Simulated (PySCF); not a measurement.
# GaH: the SCF solver's settings

The same problem is solved with other solver options, one edit a run.

Computed with PySCF 2.14.0. Level: each script names its method and basis.

### 1 Where the work starts

GaH: 2 atoms, charge 0, spin multiplicity 1.

Bond lengths: Ga1–H2 1.525 Å.

### 2 The run that the others are compared with

File input.py:

```python
from pyscf import gto, dft

mol = gto.M(
    atom='Ga 0 0 0; H 0 0 1.525',
    basis='cc-pvtz',
    charge=0,
    spin=0,
    verbose=3,
)
mf = dft.UKS(mol, xc='hcth407')
mf.kernel()
mf.analyze()
print('orbital energies (hartree):', [e[max(0, n-3):n+3].round(4) for e, n in zip(mf.mo_energy, mol.nelec)])
```

Run with:

```console
$ OMP_NUM_THREADS=1 python input.py
```

The log of this run is left out.

In short: E(SCF) = -1926.481779 Eh, μ = 0.29 D.

The bond length is a typed value, not an optimised one.

### 3 Damping 0.8

Edit 1 changes damping: none → 0.8.

input.py: that of step 2 with these lines changed.

```diff
@@ -10,2 +10,4 @@
 mf = dft.UKS(mol, xc='hcth407')
+mf.damp = 0.8
+mf.diis_start_cycle = 8
 mf.kernel()
```

Run with:

```console
$ OMP_NUM_THREADS=1 python input.py
```

Output:

```text
converged SCF energy = -1926.48177932423  <S^2> = 6.4410699e-12  2S+1 = 1
**** MO energy ****
                             alpha | beta                alpha | beta
MO #1   energy= -370.809563931291  | -370.809563937615  occ= 1 | 1
MO #2   energy= -45.4432126927552  | -45.4432126687864  occ= 1 | 1
MO #3   energy= -40.3274487153126  | -40.3274487032728  occ= 1 | 1
MO #4   energy= -40.3274487153125  | -40.3274487032728  occ= 1 | 1
MO #5   energy= -40.3234576593384  | -40.3234576425755  occ= 1 | 1
MO #6   energy= -5.31250947694855  | -5.3125094443274   occ= 1 | 1
MO #7   energy= -3.644158306765    | -3.64415827492435  occ= 1 | 1
MO #8   energy= -3.64415830676499  | -3.64415827492433  occ= 1 | 1
MO #9   energy= -3.63091385733862  | -3.63091383317038  occ= 1 | 1
MO #10  energy= -0.772872536935594 | -0.772872508789181 occ= 1 | 1
MO #11  energy= -0.772872527286148 | -0.772872499139287 occ= 1 | 1
MO #12  energy= -0.763901059493574 | -0.763901078145962 occ= 1 | 1
MO #13  energy= -0.763150045967344 | -0.763150059267563 occ= 1 | 1
MO #14  energy= -0.763150045967335 | -0.763150059267547 occ= 1 | 1
MO #15  energy= -0.368838705869848 | -0.368838765900939 occ= 1 | 1
MO #16  energy= -0.184162434406328 | -0.184162400724102 occ= 1 | 1
MO #17  energy= -0.0928992935460222 | -0.0928993596871926 occ= 0 | 0
MO #18  energy= -0.0928992935460124 | -0.0928993596871866 occ= 0 | 0
MO #19  energy= 0.0453130941524602 | 0.0453129673260744 occ= 0 | 0
MO #20  energy= 0.0528461321517399 | 0.0528463395247547 occ= 0 | 0
MO #21  energy= 0.152868362759158  | 0.152868158729695  occ= 0 | 0
MO #22  energy= 0.165868144727005  | 0.16586803959088   occ= 0 | 0
MO #23  energy= 0.165868144727025  | 0.165868039590891  occ= 0 | 0
MO #24  energy= 0.167431424184947  | 0.167431286909001  occ= 0 | 0
MO #25  energy= 0.167431424184956  | 0.167431286909008  occ= 0 | 0
MO #26  energy= 0.174032960914998  | 0.174032862199651  occ= 0 | 0
MO #27  energy= 0.174033012209776  | 0.174032913488238  occ= 0 | 0
MO #28  energy= 0.309800911070413  | 0.30980074179301   occ= 0 | 0
MO #29  energy= 0.411682439423397  | 0.411682619309024  occ= 0 | 0
MO #30  energy= 0.681164034788061  | 0.681164130081117  occ= 0 | 0
MO #31  energy= 0.681164034788063  | 0.681164130081122  occ= 0 | 0
MO #32  energy= 0.831735369851597  | 0.831735000900923  occ= 0 | 0
MO #33  energy= 0.831735583482803  | 0.831735214496136  occ= 0 | 0
MO #34  energy= 0.835955250911487  | 0.835955481167749  occ= 0 | 0
MO #35  energy= 0.835955250911488  | 0.835955481167758  occ= 0 | 0
MO #36  energy= 0.879336255413678  | 0.879335901416479  occ= 0 | 0
MO #37  energy= 0.879336255413688  | 0.879335901416488  occ= 0 | 0
MO #38  energy= 0.880387617586157  | 0.880387595011426  occ= 0 | 0
MO #39  energy= 0.880387774007837  | 0.880387751423009  occ= 0 | 0
MO #40  energy= 0.924487675972251  | 0.924487182896895  occ= 0 | 0
MO #41  energy= 0.982853173734664  | 0.982853354802193  occ= 0 | 0
MO #42  energy= 1.15300702845533   | 1.15300730205563   occ= 0 | 0
MO #43  energy= 1.15300702845534   | 1.15300730205564   occ= 0 | 0
MO #44  energy= 1.18448486538209   | 1.18448489433084   occ= 0 | 0
MO #45  energy= 1.61948265211807   | 1.61948316223894   occ= 0 | 0
MO #46  energy= 1.84425655321851   | 1.84425650994811   occ= 0 | 0
MO #47  energy= 1.84425655321883   | 1.84425650994855   occ= 0 | 0
MO #48  energy= 1.87257732516685   | 1.87257699423814   occ= 0 | 0
MO #49  energy= 2.63675412271813   | 2.63675486115819   occ= 0 | 0
MO #50  energy= 3.21271470328858   | 3.21271545487783   occ= 0 | 0
MO #51  energy= 3.21271640982434   | 3.21271716149928   occ= 0 | 0
MO #52  energy= 3.40547376015576   | 3.4054741604755    occ= 0 | 0
MO #53  energy= 3.40547376015576   | 3.4054741604755    occ= 0 | 0
MO #54  energy= 3.71852945263158   | 3.71853012446902   occ= 0 | 0
MO #55  energy= 3.85963919526754   | 3.85964030604377   occ= 0 | 0
MO #56  energy= 3.85963919526755   | 3.85964030604379   occ= 0 | 0
MO #57  energy= 4.43723957239017   | 4.43724052130884   occ= 0 | 0

To work with the spin densities directly, `use mulliken_meta_spin()` only printing them here.

 ** Mulliken spin pop alpha/beta on meta-lowdin orthogonal AOs **
 ** Mulliken Spin Density (per atom)  **
spin density of  0 Ga =     -0.00000
spin density of  1 H =      0.00000
 ** Mulliken pop alpha/beta on meta-lowdin orthogonal AOs **
 ** Mulliken atomic charges   ( Nelec_alpha | Nelec_beta ) **
charge of  0Ga =      0.12932  (    15.43534     15.43534 )
charge of  1H =     -0.12932  (     0.56466      0.56466 )
Dipole moment(X, Y, Z, Debye):  0.00000,  0.00000,  0.28891
orbital energies (hartree): [array([-0.7632, -0.3688, -0.1842, -0.0929, -0.0929,  0.0453]), array([-0.7632, -0.3688, -0.1842, -0.0929, -0.0929,  0.0453])]
```

Run time: 3.1 s. Hardware: 1 thread of Intel Xeon Platinum 8488C, shared host.

This run: E(SCF) = -1926.481779 Eh (no change), μ = 0.29 D.

The script also starts DIIS later, which adds to the count of cycles.

### 4 DIIS space 12

Edit 2 changes DIIS space: default → 12.

input.py: that of step 2 with these lines changed.

```diff
@@ -10,2 +10,3 @@
 mf = dft.UKS(mol, xc='hcth407')
+mf.diis_space = 12
 mf.kernel()
```

Run with:

```console
$ OMP_NUM_THREADS=1 python input.py
```

Output:

```text
converged SCF energy = -1926.48177932424  <S^2> = 5.3343996e-12  2S+1 = 1
**** MO energy ****
                             alpha | beta                alpha | beta
MO #1   energy= -370.809569848757  | -370.809569854177  occ= 1 | 1
MO #2   energy= -45.4432182805735  | -45.4432182610259  occ= 1 | 1
MO #3   energy= -40.3274543591451  | -40.3274543501382  occ= 1 | 1
MO #4   energy= -40.327454359145   | -40.3274543501381  occ= 1 | 1
MO #5   energy= -40.3234633344566  | -40.3234633201241  occ= 1 | 1
MO #6   energy= -5.31251372387442  | -5.31251369729007  occ= 1 | 1
MO #7   energy= -3.64416246297072  | -3.64416243681049  occ= 1 | 1
MO #8   energy= -3.64416246297071  | -3.64416243681048  occ= 1 | 1
MO #9   energy= -3.63091813024391  | -3.63091811079458  occ= 1 | 1
MO #10  energy= -0.772876441583821 | -0.772876415843161 occ= 1 | 1
MO #11  energy= -0.772876431934493 | -0.772876406193453 occ= 1 | 1
MO #12  energy= -0.763905045692728 | -0.7639050613032   occ= 1 | 1
MO #13  energy= -0.763154032469707 | -0.763154044608198 occ= 1 | 1
MO #14  energy= -0.763154032469704 | -0.763154044608184 occ= 1 | 1
MO #15  energy= -0.368839887324645 | -0.368839917226993 occ= 1 | 1
MO #16  energy= -0.18416348132868  | -0.184163463391366 occ= 1 | 1
MO #17  energy= -0.0929002334777869 | -0.092900275510816 occ= 0 | 0
MO #18  energy= -0.092900233477783 | -0.0929002755108093 occ= 0 | 0
MO #19  energy= 0.0453125272565496 | 0.0453124204864048 occ= 0 | 0
MO #20  energy= 0.0528456342873307 | 0.0528458237534606 occ= 0 | 0
MO #21  energy= 0.152867640612782  | 0.152867444446046  occ= 0 | 0
MO #22  energy= 0.165867192866699  | 0.165867117287703  occ= 0 | 0
MO #23  energy= 0.165867192866717  | 0.16586711728772   occ= 0 | 0
MO #24  energy= 0.167430803181837  | 0.167430679072114  occ= 0 | 0
MO #25  energy= 0.167430803181841  | 0.167430679072115  occ= 0 | 0
MO #26  energy= 0.17403233627841   | 0.174032258725459  occ= 0 | 0
MO #27  energy= 0.174032387574574  | 0.174032310018046  occ= 0 | 0
MO #28  energy= 0.309800482124298  | 0.309800314145266  occ= 0 | 0
MO #29  energy= 0.411681893822499  | 0.411682057010887  occ= 0 | 0
MO #30  energy= 0.681163336684541  | 0.681163423848741  occ= 0 | 0
MO #31  energy= 0.681163336684544  | 0.681163423848747  occ= 0 | 0
MO #32  energy= 0.831734265179232  | 0.831733943827998  occ= 0 | 0
MO #33  energy= 0.831734478817001  | 0.831734157433539  occ= 0 | 0
MO #34  energy= 0.835954130870753  | 0.835954375079891  occ= 0 | 0
MO #35  energy= 0.835954130870757  | 0.835954375079893  occ= 0 | 0
MO #36  energy= 0.87933474541059   | 0.879334422560794  occ= 0 | 0
MO #37  energy= 0.879334745410596  | 0.879334422560813  occ= 0 | 0
MO #38  energy= 0.880386059718067  | 0.880386069226226  occ= 0 | 0
MO #39  energy= 0.880386216141488  | 0.880386225638595  occ= 0 | 0
MO #40  energy= 0.92448642595515   | 0.924485942398369  occ= 0 | 0
MO #41  energy= 0.982852318832012  | 0.982852470242994  occ= 0 | 0
MO #42  energy= 1.15300621087791   | 1.15300644114888   occ= 0 | 0
MO #43  energy= 1.15300621087792   | 1.15300644114888   occ= 0 | 0
MO #44  energy= 1.18448369034599   | 1.1844837045912    occ= 0 | 0
MO #45  energy= 1.61948153595137   | 1.61948198417632   occ= 0 | 0
MO #46  energy= 1.84425434437581   | 1.84425431824323   occ= 0 | 0
MO #47  energy= 1.84425434437623   | 1.84425431824412   occ= 0 | 0
MO #48  energy= 1.87257537289527   | 1.87257506547482   occ= 0 | 0
MO #49  energy= 2.6367536810249    | 2.63675435204408   occ= 0 | 0
MO #50  energy= 3.21271439259829   | 3.21271506451047   occ= 0 | 0
MO #51  energy= 3.21271609912664   | 3.21271677111278   occ= 0 | 0
MO #52  energy= 3.40547307266027   | 3.40547345326164   occ= 0 | 0
MO #53  energy= 3.40547307266027   | 3.40547345326164   occ= 0 | 0
MO #54  energy= 3.71852859756325   | 3.71852922196948   occ= 0 | 0
MO #55  energy= 3.85963909801661   | 3.85964009110527   occ= 0 | 0
MO #56  energy= 3.85963909801662   | 3.85964009110527   occ= 0 | 0
MO #57  energy= 4.43723916860346   | 4.43724001895179   occ= 0 | 0

To work with the spin densities directly, `use mulliken_meta_spin()` only printing them here.

 ** Mulliken spin pop alpha/beta on meta-lowdin orthogonal AOs **
 ** Mulliken Spin Density (per atom)  **
spin density of  0 Ga =     -0.00000
spin density of  1 H =      0.00000
 ** Mulliken pop alpha/beta on meta-lowdin orthogonal AOs **
 ** Mulliken atomic charges   ( Nelec_alpha | Nelec_beta ) **
charge of  0Ga =      0.12932  (    15.43534     15.43534 )
charge of  1H =     -0.12932  (     0.56466      0.56466 )
Dipole moment(X, Y, Z, Debye): -0.00000,  0.00000,  0.28893
orbital energies (hartree): [array([-0.7632, -0.3688, -0.1842, -0.0929, -0.0929,  0.0453]), array([-0.7632, -0.3688, -0.1842, -0.0929, -0.0929,  0.0453])]
```

Wall time 2.5 s (1 thread of Intel Xeon Platinum 8488C, shared host).

This run: E(SCF) = -1926.481779 Eh (no change), μ = 0.29 D.

### 5 Damping 0.95

Edit 3 changes damping: none → 0.95.

input.py: that of step 2 with these lines changed.

```diff
@@ -10,2 +10,4 @@
 mf = dft.UKS(mol, xc='hcth407')
+mf.damp = 0.95
+mf.diis_start_cycle = 8
 mf.kernel()
```

Run with:

```console
$ OMP_NUM_THREADS=1 python input.py
```

Output:

```text
converged SCF energy = -1926.48177932424  <S^2> = 5.5209171e-12  2S+1 = 1
**** MO energy ****
                             alpha | beta                alpha | beta
MO #1   energy= -370.809571490928  | -370.809571496638  occ= 1 | 1
MO #2   energy= -45.4432198513645  | -45.4432198279736  occ= 1 | 1
MO #3   energy= -40.3274559462665  | -40.3274559341638  occ= 1 | 1
MO #4   energy= -40.3274559462665  | -40.3274559341637  occ= 1 | 1
MO #5   energy= -40.3234649195487  | -40.3234649031476  occ= 1 | 1
MO #6   energy= -5.31251492276095  | -5.31251489086555  occ= 1 | 1
MO #7   energy= -3.64416364717717  | -3.6441636161296   occ= 1 | 1
MO #8   energy= -3.64416364717716  | -3.6441636161296   occ= 1 | 1
MO #9   energy= -3.63091930730493  | -3.63091928336972  occ= 1 | 1
MO #10  energy= -0.772877556574747 | -0.772877529676473 occ= 1 | 1
MO #11  energy= -0.77287754692548  | -0.772877520026784 occ= 1 | 1
MO #12  energy= -0.763906162210333 | -0.763906179610712 occ= 1 | 1
MO #13  energy= -0.763155142284886 | -0.763155153941081 occ= 1 | 1
MO #14  energy= -0.763155142284873 | -0.763155153941074 occ= 1 | 1
MO #15  energy= -0.368840621369179 | -0.368840686661258 occ= 1 | 1
MO #16  energy= -0.18416388316528  | -0.184163845403539 occ= 1 | 1
MO #17  energy= -0.0929005035658776 | -0.0929005635942881 occ= 0 | 0
MO #18  energy= -0.0929005035658739 | -0.0929005635942841 occ= 0 | 0
MO #19  energy= 0.0453122633293077 | 0.0453121477177039 occ= 0 | 0
MO #20  energy= 0.052845447675276  | 0.0528456578834522 occ= 0 | 0
MO #21  energy= 0.152867380806053  | 0.152867201731728  occ= 0 | 0
MO #22  energy= 0.165866922340419  | 0.165866838072727  occ= 0 | 0
MO #23  energy= 0.165866922340423  | 0.165866838072728  occ= 0 | 0
MO #24  energy= 0.167430576891618  | 0.167430443851266  occ= 0 | 0
MO #25  energy= 0.167430576891627  | 0.16743044385127   occ= 0 | 0
MO #26  energy= 0.174032174185436  | 0.174032089120613  occ= 0 | 0
MO #27  energy= 0.174032225481301  | 0.174032140412455  occ= 0 | 0
MO #28  energy= 0.309800172485177  | 0.309800014847904  occ= 0 | 0
MO #29  energy= 0.411681392581978  | 0.411681561729202  occ= 0 | 0
MO #30  energy= 0.681162707688837  | 0.681162791295691  occ= 0 | 0
MO #31  energy= 0.681162707688838  | 0.681162791295696  occ= 0 | 0
MO #32  energy= 0.831733930901529  | 0.831733588085252  occ= 0 | 0
MO #33  energy= 0.831734144537154  | 0.831733801686885  occ= 0 | 0
MO #34  energy= 0.835953874371116  | 0.835954081003557  occ= 0 | 0
MO #35  energy= 0.835953874371121  | 0.835954081003564  occ= 0 | 0
MO #36  energy= 0.879334481712527  | 0.879334155705578  occ= 0 | 0
MO #37  energy= 0.879334481712545  | 0.879334155705595  occ= 0 | 0
MO #38  energy= 0.880385661381382  | 0.880385641204194  occ= 0 | 0
MO #39  energy= 0.880385817801648  | 0.88038579761424   occ= 0 | 0
MO #40  energy= 0.924486281543135  | 0.92448583978466   occ= 0 | 0
MO #41  energy= 0.982851644892085  | 0.9828518056245    occ= 0 | 0
MO #42  energy= 1.15300565016753   | 1.15300590870039   occ= 0 | 0
MO #43  energy= 1.15300565016753   | 1.15300590870039   occ= 0 | 0
MO #44  energy= 1.18448336399147   | 1.18448340144959   occ= 0 | 0
MO #45  energy= 1.6194807849685    | 1.61948125984075   occ= 0 | 0
MO #46  energy= 1.84425372986316   | 1.84425368941764   occ= 0 | 0
MO #47  energy= 1.8442537298659    | 1.84425368942049   occ= 0 | 0
MO #48  energy= 1.87257481916694   | 1.87257451347523   occ= 0 | 0
MO #49  energy= 2.63675265479026   | 2.63675334280319   occ= 0 | 0
MO #50  energy= 3.21271335606841   | 3.21271404931799   occ= 0 | 0
MO #51  energy= 3.21271506260406   | 3.21271575593267   occ= 0 | 0
MO #52  energy= 3.40547195586153   | 3.40547231334215   occ= 0 | 0
MO #53  energy= 3.40547195586153   | 3.40547231334215   occ= 0 | 0
MO #54  energy= 3.7185274172788    | 3.71852803084252   occ= 0 | 0
MO #55  energy= 3.8596380058288    | 3.85963903947423   occ= 0 | 0
MO #56  energy= 3.85963800582882   | 3.85963903947425   occ= 0 | 0
MO #57  energy= 4.43723808804548   | 4.43723896660387   occ= 0 | 0

To work with the spin densities directly, `use mulliken_meta_spin()` only printing them here.

 ** Mulliken spin pop alpha/beta on meta-lowdin orthogonal AOs **
 ** Mulliken Spin Density (per atom)  **
spin density of  0 Ga =     -0.00000
spin density of  1 H =      0.00000
 ** Mulliken pop alpha/beta on meta-lowdin orthogonal AOs **
 ** Mulliken atomic charges   ( Nelec_alpha | Nelec_beta ) **
charge of  0Ga =      0.12932  (    15.43534     15.43534 )
charge of  1H =     -0.12932  (     0.56466      0.56466 )
Dipole moment(X, Y, Z, Debye):  0.00000,  0.00000,  0.28890
orbital energies (hartree): [array([-0.7632, -0.3688, -0.1842, -0.0929, -0.0929,  0.0453]), array([-0.7632, -0.3688, -0.1842, -0.0929, -0.0929,  0.0453])]
```

Wall time 3.4 s (1 thread of Intel Xeon Platinum 8488C, shared host).

Outcome: E(SCF) = -1926.481779 Eh (no change), μ = 0.29 D.

The script also starts DIIS later, which adds to the count of cycles.

### 6 DIIS space 20

Edit 4 changes DIIS space: default → 20.

input.py: that of step 2 with these lines changed.

```diff
@@ -10,2 +10,3 @@
 mf = dft.UKS(mol, xc='hcth407')
+mf.diis_space = 20
 mf.kernel()
```

Run with:

```console
$ OMP_NUM_THREADS=1 python input.py
```

Output:

```text
converged SCF energy = -1926.48177932424  <S^2> = 5.3343996e-12  2S+1 = 1
**** MO energy ****
                             alpha | beta                alpha | beta
MO #1   energy= -370.809569848757  | -370.809569854177  occ= 1 | 1
MO #2   energy= -45.4432182805735  | -45.4432182610259  occ= 1 | 1
MO #3   energy= -40.3274543591451  | -40.3274543501382  occ= 1 | 1
MO #4   energy= -40.327454359145   | -40.3274543501381  occ= 1 | 1
MO #5   energy= -40.3234633344566  | -40.3234633201241  occ= 1 | 1
MO #6   energy= -5.31251372387442  | -5.31251369729007  occ= 1 | 1
MO #7   energy= -3.64416246297072  | -3.64416243681049  occ= 1 | 1
MO #8   energy= -3.64416246297071  | -3.64416243681048  occ= 1 | 1
MO #9   energy= -3.63091813024391  | -3.63091811079458  occ= 1 | 1
MO #10  energy= -0.772876441583821 | -0.772876415843161 occ= 1 | 1
MO #11  energy= -0.772876431934493 | -0.772876406193453 occ= 1 | 1
MO #12  energy= -0.763905045692728 | -0.7639050613032   occ= 1 | 1
MO #13  energy= -0.763154032469707 | -0.763154044608198 occ= 1 | 1
MO #14  energy= -0.763154032469704 | -0.763154044608184 occ= 1 | 1
MO #15  energy= -0.368839887324645 | -0.368839917226993 occ= 1 | 1
MO #16  energy= -0.18416348132868  | -0.184163463391366 occ= 1 | 1
MO #17  energy= -0.0929002334777869 | -0.092900275510816 occ= 0 | 0
MO #18  energy= -0.092900233477783 | -0.0929002755108093 occ= 0 | 0
MO #19  energy= 0.0453125272565496 | 0.0453124204864048 occ= 0 | 0
MO #20  energy= 0.0528456342873307 | 0.0528458237534606 occ= 0 | 0
MO #21  energy= 0.152867640612782  | 0.152867444446046  occ= 0 | 0
MO #22  energy= 0.165867192866699  | 0.165867117287703  occ= 0 | 0
MO #23  energy= 0.165867192866717  | 0.16586711728772   occ= 0 | 0
MO #24  energy= 0.167430803181837  | 0.167430679072114  occ= 0 | 0
MO #25  energy= 0.167430803181841  | 0.167430679072115  occ= 0 | 0
MO #26  energy= 0.17403233627841   | 0.174032258725459  occ= 0 | 0
MO #27  energy= 0.174032387574574  | 0.174032310018046  occ= 0 | 0
MO #28  energy= 0.309800482124298  | 0.309800314145266  occ= 0 | 0
MO #29  energy= 0.411681893822499  | 0.411682057010887  occ= 0 | 0
MO #30  energy= 0.681163336684541  | 0.681163423848741  occ= 0 | 0
MO #31  energy= 0.681163336684544  | 0.681163423848747  occ= 0 | 0
MO #32  energy= 0.831734265179232  | 0.831733943827998  occ= 0 | 0
MO #33  energy= 0.831734478817001  | 0.831734157433539  occ= 0 | 0
MO #34  energy= 0.835954130870753  | 0.835954375079891  occ= 0 | 0
MO #35  energy= 0.835954130870757  | 0.835954375079893  occ= 0 | 0
MO #36  energy= 0.87933474541059   | 0.879334422560794  occ= 0 | 0
MO #37  energy= 0.879334745410596  | 0.879334422560813  occ= 0 | 0
MO #38  energy= 0.880386059718067  | 0.880386069226226  occ= 0 | 0
MO #39  energy= 0.880386216141488  | 0.880386225638595  occ= 0 | 0
MO #40  energy= 0.92448642595515   | 0.924485942398369  occ= 0 | 0
MO #41  energy= 0.982852318832012  | 0.982852470242994  occ= 0 | 0
MO #42  energy= 1.15300621087791   | 1.15300644114888   occ= 0 | 0
MO #43  energy= 1.15300621087792   | 1.15300644114888   occ= 0 | 0
MO #44  energy= 1.18448369034599   | 1.1844837045912    occ= 0 | 0
MO #45  energy= 1.61948153595137   | 1.61948198417632   occ= 0 | 0
MO #46  energy= 1.84425434437581   | 1.84425431824323   occ= 0 | 0
MO #47  energy= 1.84425434437623   | 1.84425431824412   occ= 0 | 0
MO #48  energy= 1.87257537289527   | 1.87257506547482   occ= 0 | 0
MO #49  energy= 2.6367536810249    | 2.63675435204408   occ= 0 | 0
MO #50  energy= 3.21271439259829   | 3.21271506451047   occ= 0 | 0
MO #51  energy= 3.21271609912664   | 3.21271677111278   occ= 0 | 0
MO #52  energy= 3.40547307266027   | 3.40547345326164   occ= 0 | 0
MO #53  energy= 3.40547307266027   | 3.40547345326164   occ= 0 | 0
MO #54  energy= 3.71852859756325   | 3.71852922196948   occ= 0 | 0
MO #55  energy= 3.85963909801661   | 3.85964009110527   occ= 0 | 0
MO #56  energy= 3.85963909801662   | 3.85964009110527   occ= 0 | 0
MO #57  energy= 4.43723916860346   | 4.43724001895179   occ= 0 | 0

To work with the spin densities directly, `use mulliken_meta_spin()` only printing them here.

 ** Mulliken spin pop alpha/beta on meta-lowdin orthogonal AOs **
 ** Mulliken Spin Density (per atom)  **
spin density of  0 Ga =     -0.00000
spin density of  1 H =      0.00000
 ** Mulliken pop alpha/beta on meta-lowdin orthogonal AOs **
 ** Mulliken atomic charges   ( Nelec_alpha | Nelec_beta ) **
charge of  0Ga =      0.12932  (    15.43534     15.43534 )
charge of  1H =     -0.12932  (     0.56466      0.56466 )
Dipole moment(X, Y, Z, Debye): -0.00000,  0.00000,  0.28893
orbital energies (hartree): [array([-0.7632, -0.3688, -0.1842, -0.0929, -0.0929,  0.0453]), array([-0.7632, -0.3688, -0.1842, -0.0929, -0.0929,  0.0453])]
```

Wall time 2.7 s (1 thread of Intel Xeon Platinum 8488C, shared host).

Outcome: E(SCF) = -1926.481779 Eh (no change), μ = 0.29 D.

### 7 Comparison

| run | E(SCF) (hartree) | from base (eV) | gap (eV) | SCF dipole (D) |
| --- | --- | --- | --- | --- |
| base | -1926.481779 | 0 | 2.48 | 0.29 |
| damping 0.8 | -1926.481779 | 0.0000 | 2.48 | 0.29 |
| DIIS space 12 | -1926.481779 | 0.0000 | 2.48 | 0.29 |
| damping 0.95 | -1926.481779 | 0.0000 | 2.48 | 0.29 |
| DIIS space 20 | -1926.481779 | 0.0000 | 2.48 | 0.29 |

Wall time on 1 thread of Intel Xeon Platinum 8488C, shared host, start-up included: base 2.6 s; damping 0.8 3.1 s; DIIS space 12 2.5 s; damping 0.95 3.4 s; DIIS space 20 2.7 s.

No change of the SCF energy comes from damping 0.8 or DIIS space 12 or damping 0.95 or DIIS space 20.
